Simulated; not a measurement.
# SbPb3: a trial structure relaxed, part 2 of 2

Aim: relax SbPb3 from this start, Cu3Au (L1_2) type (Pm-3m, No. 221), and see where it ends.

DFT PBE, scalar-relativistic, plane waves, PAW. Earlier steps stand in the parts before.

## 4. Changing settings: dispersion d3bjatm

input.yaml reads:

```yaml
crystal:
  lattice:
    - [5.0021692564, 0.0, 0.0]
    - [0.0, 5.0021692564, 0.0]
    - [0.0, 0.0, 5.0021692564]
  atoms:
    - { symbol: Sb, position: [0.0, 0.0, 0.0] }
    - { symbol: Pb, position: [0.0, 0.5, 0.5] }
    - { symbol: Pb, position: [0.5, 0.0, 0.5] }
    - { symbol: Pb, position: [0.5, 0.5, 0.0] }
basis:
  ecutwfc: 420
kpoints:
  mp_grid: { grid: [10, 10, 10] }
hamiltonian:
  xc: pbe
  dispersion: d3bjatm
scf:
  occupations: { method: gaussian, width: 0.1 }
output:
  forces: true
  eigenvalues: true
  stress: true
```

Run with:

```
dft run input.yaml --threads 1 --pin off --max-ram 2560MiB --backend cpu --events-out ev --progress --plain --runs-dir out
```

Output:

```text
Warning: RAYON_NUM_THREADS=1 ignored (pool sized by the plan → 1); use --threads N
Engine: dft, x86_64-unknown-linux-gnu
Pseudopotentials: kind: paw
Pseudopotential: Sb, paw, valence charge 15, recommended cutoff 420 eV (normal), Sb.paw
Pseudopotential: Pb, paw, valence charge 14, recommended cutoff 420 eV (normal), Pb.paw
Functional definition: PBE
  parameter kappa = 0.804
  parameter beta = 0.06672455060314922
  exchange = pbe_x(kappa = kappa, mu = beta*pi^2/3)
  correlation = pbe_c(beta = beta)
Crystal: 4 atoms, lattice volume = 125.163 Å³
Basis set: ecut = 420 eV, 2469 PW (Γ), exchange–correlation on 72×72×72 points (8 copies of the dense FFT grid, shifted against one another)
Bands: 35, of which v1, the nominal top of the filled ones, is band 29 counted from 1 (28 counted from 0)
Symmetry: 48 space group operations
Space group: Pm-3m (ITA 221), of the structure as read, at distance tolerance 5.0e-5 Å
k-points: 56 of 1000
Non-local potential: Sb, projectors of the file, l = 0: 2, l = 1: 2, l = 2: 2, l = 3: 2
Non-local potential: Pb, projectors of the file, l = 0: 2, l = 1: 2, l = 2: 2, l = 3: 2
PAW form: soft (Blöchl's): semilocal exchange-correlation on the pseudo side does not see the compensation charge
PAW one-centre angular grid: Sb, 590 points (default); XC on 64 Gauss nodes
PAW one-centre angular grid: Pb, 590 points (default); XC on 64 Gauss nodes
Initial density: superposition of atomic densities (neutral atoms: chi_scale 0, normalization atom), corrected by the library's trained network
Initial wavefunctions: pseudopotential atomic-orbital guess
Functional: x = pbe(κ = 0.804, μ = 0.2195149727645171), c = pbe(β = 0.06672455060314922)
SCF iter   1: F=—  HF=-42205.151716 eV  |F-HF|=—  |Δ(HF+E_count)|=         —  Δρ=1.09e-3  dr2=2.76e-3  ethr=1.77e-3  ⟨swp⟩=8.3  Hψ=9334  notcnv=0
preconditioner: auto → Kerker (q_TF=auto, 2.393 Å⁻¹)  [metal: Δε(μ)=0.038 eV  Ē_g=15.136 eV  σ=0.100 eV  W_gap=0.21  n_scr=26 (ndim 8)  ℏωp=22.8 eV  f_vac=0.000  D(μ)=1.88/eV (n_scr^D=6)]
SCF iter   2: F=—  HF=-42205.148518 eV  |F-HF|=—  |Δ(HF+E_count)|=   3.20e-3  Δρ=7.09e-4  dr2=9.28e-4  ethr=4.84e-6  ⟨swp⟩=2.0  Hψ=3857  notcnv=0
SCF iter   3: F=—  HF=-42205.148459 eV  |F-HF|=—  |Δ(HF+E_count)|=   5.90e-5  Δρ=2.34e-4  dr2=1.04e-4  ethr=1.63e-6  ⟨swp⟩=2.2  Hψ=2350  notcnv=0
SCF iter   4: F=—  HF=-42205.148444 eV  |F-HF|=—  |Δ(HF+E_count)|=   1.49e-5  Δρ=1.37e-4  dr2=3.00e-5  ethr=1.82e-7  ⟨swp⟩=2.1  Hψ=2632  notcnv=0
SCF iter   5: F=—  HF=-42205.148449 eV  |F-HF|=—  |Δ(HF+E_count)|=   4.52e-6  Δρ=7.55e-5  dr2=4.65e-6  ethr=5.26e-8  ⟨swp⟩=2.0  Hψ=3469  notcnv=0
SCF iter   6: F=—  HF=-42205.148448 eV  |F-HF|=—  |Δ(HF+E_count)|=   7.17e-7  Δρ=2.62e-5  dr2=6.23e-7  ethr=8.15e-9  ⟨swp⟩=3.0  Hψ=3359  notcnv=0
SCF iter   7: F=-42205.148448 eV  HF=-42205.148448 eV  |F-HF|=4.56e-8  |Δ(HF+E_count)|=   1.96e-7  Δρ=8.58e-6  dr2=6.35e-8  ethr=1.75e-10  ⟨swp⟩=7.6  Hψ=9430  notcnv=0
SCF 1 converged in 7 iterations: F = -42205.148448 eV  dr2 = 6.35e-8
SCF converged after 7 iterations
Free energy (F): -42205.148448 eV
Harris-Foulkes:  -42205.148448 eV  (|F-HF|=4.56e-8)
Internal energy: -42205.139020 eV  (E = F + TS)
E sigma→0 (E₀):  -42205.143734 eV
Entropy (-TS):   -0.009428 eV (-2.357 meV/atom)
Fermi energy:    10.310768 eV
--- Per-component energies (eV) ---
  E_band       = -301.365741
  E_kinetic    = 1070.369442
  E_local      = -4668.783809  (includes V_loc(G=0)·N_el)
  E_nonlocal   = 1410.254639
  E_hartree    = 1937.176282
  E_xc         = -800.185966
  E_vxc        = -492.751087  (∫ρ·V_xc dr)
  E_paw        = -35789.794773  (= ΣΔE_a)
  E_vpaw       = -1494.824818  (= ΣTr[D̂ρ^β])
  E_aug_tail   = 0.000141  (compensation charges beyond the density's cutoff)
  E_ewald      = -5362.614571
  E_disp       = -1.560406  (pairwise vdW)
  E_smearing   = -0.009428  (= −TS)
  E_closure    = -0.000000  (closes the sum)
  Σ components = -42205.148448   (vs F -42205.148448, Δ=0.00e0)
--- Forces (eV/Å), atoms counted from 1 ---
  atom   1  Sb     0.00000000    -0.00000000     0.00000000
  atom   2  Pb     0.00000000    -0.00000000    -0.00000000
  atom   3  Pb     0.00000000    -0.00000000     0.00000000
  atom   4  Pb     0.00000000    -0.00000000     0.00000000
  max |Σ_I F_I| component: 1.20e-28 eV/Å
--- Stress (GPa, compression-positive) ---
       -1.908680      -0.000000       0.000000
        0.000000      -1.908680       0.000000
        0.000000       0.000000      -1.908680
  P = ⅓ Tr σ = -1.9087 GPa (-19.087 kbar)
--- Band table (eV; the first three rows and the last of 56) ---
  k-point 0: bands = ["-18.6185", "-18.6185", "-18.6183", "-18.6183", "-18.6183", "-6.9707", "-6.9707", "-6.9707", "-6.9364", "-6.8742", "-6.8742", "-6.7724", "-6.7724", "-6.7724", "-6.6939", "-6.6939", "-6.6614", "-6.6028", "-6.6028", "-6.6028", "-1.3688", "2.9850", "3.4299", "3.4299", "6.7870", "6.7870", "6.7870", "11.3631", "11.3631", "11.3631", "12.2979", "12.2979", "12.2979", "15.1022", "15.1022"]
  k-point 1: bands = ["-18.6185", "-18.6185", "-18.6184", "-18.6184", "-18.6184", "-6.9694", "-6.9628", "-6.9628", "-6.9307", "-6.8734", "-6.8693", "-6.7737", "-6.7729", "-6.7729", "-6.6985", "-6.6938", "-6.6656", "-6.6122", "-6.6122", "-6.6028", "-1.3082", "2.8344", "3.2692", "3.4421", "6.8595", "6.8595", "7.1879", "11.1777", "11.2386", "11.2386", "11.9671", "12.1980", "12.1980", "15.2337", "15.6045"]
  k-point 2: bands = ["-18.6185", "-18.6184", "-18.6184", "-18.6183", "-18.6183", "-6.9659", "-6.9397", "-6.9397", "-6.9147", "-6.8712", "-6.8554", "-6.7773", "-6.7743", "-6.7743", "-6.7118", "-6.6936", "-6.6777", "-6.6390", "-6.6390", "-6.6028", "-1.1267", "2.2373", "3.1969", "3.4747", "7.0743", "7.0743", "8.1114", "10.7458", "10.7458", "10.7889", "11.3545", "12.2263", "12.2263", "15.3800", "15.5635"]
  k-point 55: bands = ["-18.6186", "-18.6186", "-18.6186", "-18.6176", "-18.6176", "-6.9092", "-6.8856", "-6.8856", "-6.8856", "-6.8820", "-6.8820", "-6.8820", "-6.7440", "-6.7440", "-6.7231", "-6.7231", "-6.7231", "-6.6411", "-6.6411", "-6.6411", "1.6322", "2.0788", "2.0788", "2.0788", "5.8739", "5.8739", "5.8739", "6.1742", "14.0591", "14.0591", "14.0591", "15.6233", "15.6233", "15.6840", "15.6840"]
```

Run time: 12 s. Hardware: 1 thread of Intel Xeon 6975P-C (Granite Rapids), shared host; peak memory 0.5 GiB.

```tsv
run	ending	energy change	pressure (GPa)	gap (eV)	force (eV/Å)	cycles	time
step 3	converged	0	0.0	0.00	0.00	-	42 s
variant	converged	-390.1 meV/atom (offset of the dispersion model)	-1.9	0.00	0.00	7	12 s
```

Changing the dispersion term moves the energy by -390.1 meV/atom, and the pressure goes from 0.0 to -1.9 GPa. The dispersion term adds attraction between atoms and pulls the pressure down.

## 5. Results

The summary covers parts 1 to 2. Changes of volume or cell count from the first structure of part 1.

Formation energies count from the elements, computed with the same settings in runs not shown here.

| quantity | value |
| --- | --- |
| cell | a = 5.002 Å, b = 5.002 Å, c = 5.002 Å, α = 90.00°, β = 90.00°, γ = 90.00° |
| space group | Pm-3m (No. 221) |
| volume | 31.29 Å³/atom |
| gap on the mesh | none (metal) |
| formation energy from the elements | +0.035 eV/atom |

In words: The space group stayed Pm-3m, and from the first guess the volume went from 30.17 to 31.29 Å³/atom. The formation energy of +0.04 eV/atom is positive, so the elements lie lower than this structure; another structure of the compound can lie lower. Spin-orbit coupling is left out for Pb, Sb.
